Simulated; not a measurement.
**CHClInNO (SMILES O=C=[N][InH][Cl]), step by step**

We compute a series of 25 runs (wB97X-V/def2-SVP, U-wB97X-V/def2-SVP, PBE/def2-SVP, UPBE/def2-SVP, B3LYP/def2-SVP, UB3LYP/def2-SVP) of CHClInNO and its partners. 

Program for the calculation: unnamed code.

**1. The system as given**

The species is CHClInNO (6 atoms), meant as a singlet with charge 0. SMILES: `O=C=[N][InH][Cl]`. The coordinates come from a PBE0-D4/def2-TZVP relaxation. This is one conformer, not always the lowest. The run starts from this shape.

Bond lengths: O1–C2 1.166 Å, C2–N3 1.205 Å, N3–In4 2.019 Å, In4–Cl5 2.315 Å, In4–H6 1.687 Å. Angles: O1–C2–N3 176.3°, C2–N3–In4 136.4°, N3–In4–Cl5 111.3°, N3–In4–H6 123.4°, Cl5–In4–H6 125.3°.

**2. A structure relaxation at wB97X-V/def2-SVP (core potential, paw set gaussian, start density atoms) (run 1)**

Contents of input.yaml:

```yaml
crystal:
  periodic: [false, false, false]
  atoms:
    - {symbol: O, position_ang: [1.628000, -2.320400, 0.058100]}
    - {symbol: C, position_ang: [0.896600, -1.470900, 0.379300]}
    - {symbol: N, position_ang: [0.136700, -0.626900, 0.782100]}
    - {symbol: In, position_ang: [-0.744200, 1.027900, 0.031300]}
    - {symbol: Cl, position_ang: [-0.127000, 1.382000, -2.172000]}
    - {symbol: H, position_ang: [-1.790100, 2.008300, 0.921200]}
basis:
  gaussian:
    orbitals: def2-SVP
hamiltonian:
  xc: {name: wB97X-V}
relax: {}
```

Launch:

```sh
$ dft run input.yaml --threads 1 --pin off --max-ram 3480MiB --events-out events.jsonl --progress --plain --runs-dir runs
```

What it wrote:

```text
Warning: RAYON_NUM_THREADS=1 ignored (pool sized by the plan → 1); use --threads N
The last accepted step is kept in runs//last_step.txt (removed where the run ends without a failure and the disk answers)
[... 111 lines left out ...]
Total energy: -22276.99054038 eV, -818.6643024725 hartree
[... 6 lines left out ...]
Dipole moment:    -0.471535     0.478388     0.332009 e Å
```

It took 98 s on 1 thread of Intel Xeon 6975P-C (Granite Rapids), shared host; peak memory 0.31 GiB.

Step by step:

```tsv
step	energy from the first frame kept (eV)	largest force (eV/Å)
1	0.0000	0.5318
2	-0.0111	0.1503
3	-0.0131	0.1624
4	-0.0173	0.7558
5	-0.0190	1.0258
6	-0.0205	0.1744
7	-0.0248	0.2213
8	-0.0252	0.0150
9	-0.0253	0.0316
10	-0.0250	0.1326
11	-0.0253	0.0030
12	-0.0253	0.0123
```

After the run. Bond lengths: O1–C2 1.172 Å, C2–N3 1.204 Å, N3–In4 2.019 Å, In4–Cl5 2.330 Å, In4–H6 1.691 Å. Angles: O1–C2–N3 177.7°, C2–N3–In4 157.5°, N3–In4–Cl5 111.7°, N3–In4–H6 123.8°, Cl5–In4–H6 124.5°.

**3. The doublet cation: a structure relaxation at U-wB97X-V/def2-SVP (core potential, paw set gaussian, start density atoms) (run 2)**

input.yaml: that of step 2 with these lines changed.

```diff
@@ -10,6 +10,6 @@
 basis:
-  gaussian:
-    orbitals: def2-SVP
-hamiltonian:
-  xc: {name: wB97X-V}
+  gaussian: {orbitals: def2-SVP}
 relax: {}
+magnetization: {spin_polarized: true, initial_magnetization: 1}
+total_charge: 1
+hamiltonian: {xc: {name: wB97X-V}}
```

Launch:

```sh
$ dft run input.yaml --threads 1 --pin off --max-ram 3480MiB --events-out events.jsonl --progress --plain --runs-dir runs
```

What it wrote, shortened:

```text
Warning: RAYON_NUM_THREADS=1 ignored (pool sized by the plan → 1); use --threads N
[... 1 set-up line as earlier in the session ...]
[... 144 lines left out ...]
Total energy: -22266.93009950 eV, -818.2945880893 hartree
[... 6 lines left out ...]
Dipole moment:    -0.067335    -0.287954     0.690981 e Å
```

It took 6 min on 1 thread of Intel Xeon 6975P-C (Granite Rapids), shared host; peak memory 0.5 GiB.

The path in brief:

```tsv
step	energy from the first frame kept (eV)	largest force (eV/Å)
1	0.0000	3.4294
2	-0.5674	1.2538
3	-0.7433	0.9688
4	-0.7556	0.4532
5	-0.7593	0.2491
6	-0.7642	0.2000
7	-0.7666	0.6514
8	-0.7701	0.3106
9	-0.7722	0.1085
10	-0.7727	0.1025
11	-0.7736	0.1943
12	-0.7742	0.0837
13	-0.7740	0.1739
14	-0.7743	0.0480
15	-0.7742	0.1114
16	-0.7744	0.0029
```

After the run. Bond lengths: O1–C2 1.158 Å, C2–N3 1.231 Å, N3–In4 2.309 Å, In4–Cl5 2.267 Å, In4–H6 1.665 Å. Angles: O1–C2–N3 179.7°, C2–N3–In4 171.1°, N3–In4–Cl5 93.5°, N3–In4–H6 107.9°, Cl5–In4–H6 158.6°.

Runs 3 to 5 aren't shown in full; the table further down has their settings and results.

**4. InCNClO: a structure relaxation at U-wB97X-V/def2-SVP (core potential, paw set gaussian, start density atoms) (run 6)**

Contents of molecule.yaml:

```yaml
basis:
  gaussian: {orbitals: def2-SVP}
crystal:
  periodic: [false, false, false]
  atoms:
    - {symbol: O, position_ang: [1.628000, -2.320400, 0.058100]}
    - {symbol: C, position_ang: [0.896600, -1.470900, 0.379300]}
    - {symbol: N, position_ang: [0.136700, -0.626900, 0.782100]}
    - {symbol: In, position_ang: [-0.744200, 1.027900, 0.031300]}
    - {symbol: Cl, position_ang: [-0.127000, 1.382000, -2.172000]}
magnetization: {spin_polarized: true, initial_magnetization: 1}
hamiltonian: {xc: {name: wB97X-V}}
relax: {}
```

Launch:

```sh
$ dft run molecule.yaml --threads 1 --pin off --max-ram 3480MiB --events-out events.jsonl --progress --plain --runs-dir runs
```

What it wrote, shortened:

```text
Warning: RAYON_NUM_THREADS=1 ignored (pool sized by the plan → 1); use --threads N
[... 1 set-up line as earlier in the session ...]
[... 183 lines left out ...]
Total energy: -22260.22625762 eV, -818.0482264442 hartree
[... 5 lines left out ...]
Dipole moment:    -0.380859     0.316554     0.397222 e Å
```

Run time: 3.8 min. Hardware: 1 thread of Intel Xeon 6975P-C (Granite Rapids), shared host; peak memory 0.43 GiB.

Step by step:

```tsv
step	energy from the first frame kept (eV)	largest force (eV/Å)
1	0.0000	0.7152
2	-0.0408	0.1185
3	-0.0445	0.1197
4	-0.0459	0.1330
5	-0.0502	0.2435
6	-0.0527	0.2514
7	-0.0395	1.6136
8	-0.0570	0.0224
9	-0.0567	0.6636
10	-0.0588	0.0545
11	-0.0605	0.1949
12	-0.0613	0.5385
13	-0.0696	0.1341
14	-0.0712	0.2283
15	-0.0607	1.6443
16	-0.0792	0.1583
17	-0.0871	0.2400
18	-0.0871	1.1510
19	-0.1074	0.4629
20	-0.1136	0.0702
21	-0.1141	0.0952
22	-0.1142	0.0015
```

After the run. Bond lengths: O1–C2 1.172 Å, C2–N3 1.211 Å, N3–In4 2.059 Å, In4–Cl5 2.359 Å. Angles: O1–C2–N3 177.2°, C2–N3–In4 142.6°, N3–In4–Cl5 115.1°.

Runs 7 to 24 aren't shown in full; the table further down has their settings and results.

**5. CHInNO: the energy at UB3LYP/def2-SVP (core potential, paw set gaussian, start density atoms) (run 25)**

Contents of molecule.yaml:

```yaml
crystal:
  periodic: [false, false, false]
  atoms:
    - {symbol: O, position_ang: [1.622349, -2.414527, 0.240985]}
    - {symbol: C, position_ang: [0.910867, -1.489037, 0.375989]}
    - {symbol: "N", position_ang: [0.172991, -0.552029, 0.557338]}
    - {symbol: In, position_ang: [-0.780728, 1.158441, -0.112163]}
    - {symbol: H, position_ang: [-1.798479, 1.915153, 1.109852]}
basis:
  gaussian:
    orbitals: def2-SVP
magnetization:
  spin_polarized: true
  initial_magnetization: 1
hamiltonian:
  xc: {name: B3LYP}
```

Launch:

```sh
$ dft run molecule.yaml --threads 1 --pin off --max-ram 3480MiB --events-out events.jsonl --progress --plain --runs-dir runs
```

What it wrote:

```text
Warning: RAYON_NUM_THREADS=1 ignored (pool sized by the plan → 1); use --threads N
Functional definition: B3LYP
  name "B3LYP"
  parameter a0 = 0.2
  parameter ax = 0.72
  parameter ac = 0.81
  exchange = (1 - a0 - ax)*slater_x + ax*b88_x + a0*exact_x
  correlation = (1 - ac)*vwn_rpa_c + ac*lyp_c
804 factors; integrals over basis functions are off by at most 8.7e-4 eV
mean field evaluation 1: about -9755.1722 eV, gradient 4.0e1 eV
mean field evaluation 2: about -9709.0952 eV, gradient 9.1e1 eV
mean field evaluation 4: about -9761.3019 eV, gradient 1.1e1 eV
mean field evaluation 8: about -9761.8988 eV, gradient 5.3e-1 eV
mean field evaluation 16: about -9761.9001 eV, gradient 1.7e-4 eV
mean field -9761.90010083 eV, -358.7432118519 hartree, gradient 5.0e-5 eV, S^2 0.755321; 0 other end points of the search recorded, 0 dependent functions left out
reference -9761.90031822 eV, -358.7432198409 hartree; 22, 21 occupied and 51, 52 virtual orbitals, 804 factors
Total energy: -9761.90031822 eV, -358.7432198409 hartree
```

Run time: 2 s. Hardware: 1 thread of Intel Xeon 6975P-C (Granite Rapids), shared host; peak memory 0.19 GiB.

**6. All runs side by side**

```tsv
run	level	broken bond	fragment atoms	partner	energy (Eh)	wall time
1	wB97X-V/def2-SVP (core potential, paw set gaussian, start density atoms)	–	–	base	-818.664302	98 s
2	U-wB97X-V/def2-SVP (core potential, paw set gaussian, start density atoms)	–	–	cation	-818.294588	6 min
3	U-wB97X-V/def2-SVP (core potential, paw set gaussian, start density atoms)	–	–	anion	-818.720282	4.5 min
4	U-wB97X-V/def2-SVP (core potential, paw set gaussian, start density atoms)	(4, 3)	(4, 5, 6)	fragment	-650.702758	18 s
5	U-wB97X-V/def2-SVP (paw set gaussian, start density atoms)	(4, 3)	(1, 2, 3)	fragment	-167.815043	50 s
6	U-wB97X-V/def2-SVP (core potential, paw set gaussian, start density atoms)	(6, 4)	(1, 2, 3, 4, 5)	fragment	-818.048226	3.8 min
7	U-wB97X-V/def2-SVP (core potential, paw set gaussian, start density atoms)	(5, 4)	(1, 2, 3, 4, 6)	fragment	-358.592349	64 s
8	PBE/def2-SVP (core potential, paw set gaussian, start density atoms)	–	–	base	-818.440175	1.3 s
9	UPBE/def2-SVP (core potential, paw set gaussian, start density atoms)	–	–	cation	-818.080949	8.7 s
10	UPBE/def2-SVP (core potential, paw set gaussian, start density atoms)	–	–	anion	-818.498712	1.9 s
11	UPBE/def2-SVP (core potential, paw set gaussian, start density atoms)	(4, 3)	(4, 5, 6)	fragment	-650.607903	0.64 s
12	UPBE/def2-SVP (paw set gaussian, start density atoms)	(4, 3)	(1, 2, 3)	fragment	-167.698038	0.68 s
13	UPBE/def2-SVP (paw set gaussian, start density atoms)	(6, 4)	(6)	fragment	-0.498629	0.06 s
14	UPBE/def2-SVP (core potential, paw set gaussian, start density atoms)	(6, 4)	(1, 2, 3, 4, 5)	fragment	-817.838867	3.3 s
15	UPBE/def2-SVP (paw set gaussian, start density atoms)	(5, 4)	(5)	fragment	-459.797020	0.2 s
16	UPBE/def2-SVP (core potential, paw set gaussian, start density atoms)	(5, 4)	(1, 2, 3, 4, 6)	fragment	-358.499371	1.2 s
17	B3LYP/def2-SVP (core potential, paw set gaussian, start density atoms)	–	–	base	-818.886194	2.4 s
18	UB3LYP/def2-SVP (core potential, paw set gaussian, start density atoms)	–	–	cation	-818.521295	6.9 s
19	UB3LYP/def2-SVP (core potential, paw set gaussian, start density atoms)	–	–	anion	-818.948459	4.2 s
20	UB3LYP/def2-SVP (core potential, paw set gaussian, start density atoms)	(4, 3)	(4, 5, 6)	fragment	-650.881592	1.2 s
21	UB3LYP/def2-SVP (paw set gaussian, start density atoms)	(4, 3)	(1, 2, 3)	fragment	-167.873750	0.93 s
22	UB3LYP/def2-SVP (paw set gaussian, start density atoms)	(6, 4)	(6)	fragment	-0.501259	0.08 s
23	UB3LYP/def2-SVP (core potential, paw set gaussian, start density atoms)	(6, 4)	(1, 2, 3, 4, 5)	fragment	-818.277769	3.3 s
24	UB3LYP/def2-SVP (paw set gaussian, start density atoms)	(5, 4)	(5)	fragment	-460.006005	0.18 s
25	UB3LYP/def2-SVP (core potential, paw set gaussian, start density atoms)	(5, 4)	(1, 2, 3, 4, 6)	fragment	-358.743220	2 s
```

**7. What came out**

| quantity | value |
| --- | --- |
| CHInNO, run 25: total energy | -358.74322 Eh |
| CHInNO, run 25: ⟨S²⟩ | 0.755 |
| adiabatic electron affinity (to the doublet anion, shapes relaxed at wB97X-V/def2-SVP, no zero-point term), B3LYP/def2-SVP | 1.694 eV |
| dissociation energy of the H6–In4 bond into doublet H and doublet InCNClO (shapes relaxed at wB97X-V/def2-SVP, no zero-point term), PBE/def2-SVP | 2.794 eV |
| dissociation energy of the Cl5–In4 bond into doublet Cl and doublet CHInNO (shapes relaxed at wB97X-V/def2-SVP, no zero-point term), PBE/def2-SVP | 3.913 eV |
| dissociation energy of the In4–N3 bond into doublet InHCl and doublet NCO (shapes relaxed at wB97X-V/def2-SVP, no zero-point term), PBE/def2-SVP | 3.653 eV |
| dissociation energy of the In4–N3 bond into doublet InHCl and doublet NCO (shapes relaxed at wB97X-V/def2-SVP, no zero-point term), B3LYP/def2-SVP | 3.561 eV |
| adiabatic ionisation energy (to the doublet cation, no zero-point term), wB97X-V/def2-SVP | 10.060 eV |
| adiabatic ionisation energy (to the doublet cation, shapes relaxed at wB97X-V/def2-SVP, no zero-point term), PBE/def2-SVP | 9.775 eV |
| adiabatic ionisation energy (to the doublet cation, shapes relaxed at wB97X-V/def2-SVP, no zero-point term), B3LYP/def2-SVP | 9.929 eV |

At B3LYP/def2-SVP: the adiabatic electron affinity (to the doublet anion, shapes relaxed at wB97X-V/def2-SVP, no zero-point term) is 1.69 eV (163 kJ/mol). At PBE/def2-SVP: the dissociation energy of the H6–In4 bond into doublet H and doublet InCNClO (shapes relaxed at wB97X-V/def2-SVP, no zero-point term) is 2.79 eV (270 kJ/mol). At PBE/def2-SVP: the dissociation energy of the Cl5–In4 bond into doublet Cl and doublet CHInNO (shapes relaxed at wB97X-V/def2-SVP, no zero-point term) is 3.91 eV (378 kJ/mol). At PBE/def2-SVP: the dissociation energy of the In4–N3 bond into doublet InHCl and doublet NCO (shapes relaxed at wB97X-V/def2-SVP, no zero-point term) is 3.65 eV (352 kJ/mol). At B3LYP/def2-SVP: the dissociation energy of the In4–N3 bond into doublet InHCl and doublet NCO (shapes relaxed at wB97X-V/def2-SVP, no zero-point term) is 3.56 eV (344 kJ/mol). At wB97X-V/def2-SVP: the adiabatic ionisation energy (to the doublet cation, no zero-point term) is 10.06 eV (232 kcal/mol). Totals of different functionals can't be ranked against each other. All runs together took 19 min, the longest 6 min.
